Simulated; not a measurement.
# CO (carbon monoxide): PBE0/STO-3G

Aim: the electronic atomisation energy of CO (carbon monoxide) at PBE0/STO-3G, from 3 runs. 

The results are computed with an electronic-structure code.

**1. The molecule**

The species is CO (2 atoms), typed as a singlet with charge 0. SMILES: `[C-]#[O+]`. The coordinates come from a PBE0-D4/def2-TZVP relaxation.

Bond lengths: C1–O2 1.123 Å.

**2. The energy at PBE0/STO-3G**

Input file run.yaml:

```yaml
basis:
  gaussian: {orbitals: STO-3G}
crystal:
  periodic: [false, false, false]
  atoms:
    - {symbol: C, position_ang: [0.479900, -0.155100, 0.247200]}
    - {symbol: O, position_ang: [-0.479900, 0.155100, -0.247200]}
total_charge: 0
hamiltonian: {xc: pbe0}
accuracy: high
```

Launch:

```bash
$ dft run run.yaml --threads 1 --pin off --max-ram 2610MiB --events-out events.jsonl --progress --plain --runs-dir runs
```

The program printed:

```text
Warning: RAYON_NUM_THREADS=1 ignored (pool sized by the plan → 1); use --threads N
Functional definition: PBE0
  name "PBE0"
  parameter a = 0.25
  parameter kappa = 0.804
  parameter beta = 0.06672455060314922
  exchange = (1 - a)*pbe_x(kappa = kappa, mu = beta*pi^2/3) + a*exact_x
  correlation = pbe_c(beta = beta)
149 factors; integrals over basis functions are off by at most 8.6e-9 eV
mean field evaluation 1: about -3038.3062 eV, gradient 4.5e0 eV
mean field evaluation 2: about -3038.3405 eV, gradient 3.7e0 eV
mean field evaluation 4: about -3038.3710 eV, gradient 9.2e-2 eV
mean field evaluation 8: about -3038.3472 eV, gradient 2.3e-3 eV
mean field evaluation 16: about -3038.3472 eV, gradient 3.7e-9 eV
mean field -3038.34716855 eV, -111.6571989784 hartree, gradient 3.7e-9 eV, S^2 0.000000; 0 other end points of the search recorded, 0 dependent functions left out
reference -3038.34716913 eV, -111.6571989999 hartree; 7, 7 occupied and 3, 3 virtual orbitals, 149 factors
Total energy: -3038.34716913 eV, -111.6571989999 hartree
```

Run time: 0.26 s. Hardware: 1 thread of Intel Xeon Platinum 8375C at 2.90GHz (Ice Lake), shared host.

**3. The C atom**

Input file run.yaml:

```yaml
crystal:
  periodic: [false, false, false]
  atoms:
    - {symbol: C, position_ang: [0.000000, 0.000000, 0.000000]}
basis:
  gaussian:
    orbitals: STO-3G
magnetization:
  spin_polarized: true
  initial_magnetization: 2
hamiltonian:
  xc: pbe0
accuracy: high
```

Run the same way, it converges to -37.30347 Eh (log not shown).

**4. The O atom**

Input file in.yaml:

```yaml
crystal:
  periodic: [false, false, false]
  atoms:
    - {symbol: O, position_ang: [0.000000, 0.000000, 0.000000]}
basis:
  gaussian: {orbitals: STO-3G}
accuracy: high
magnetization: {spin_polarized: true, initial_magnetization: 2}
hamiltonian: {xc: pbe0}
```

Run the same way, it converges to -73.97643 Eh (log not shown).

**5. Outcome**

Level: PBE0/STO-3G.

```
                     quantity          value
       molecule: total energy  -111.65720 Eh
         C atom: total energy   -37.30347 Eh
                 C atom: ⟨S²⟩          2.000
         O atom: total energy   -73.97643 Eh
                 O atom: ⟨S²⟩          2.000
electronic atomisation energy      10.267 eV
```

Taking the molecule apart into free atoms costs 10.27 eV (991 kJ/mol), before zero-point energy and without spin-orbit coupling.
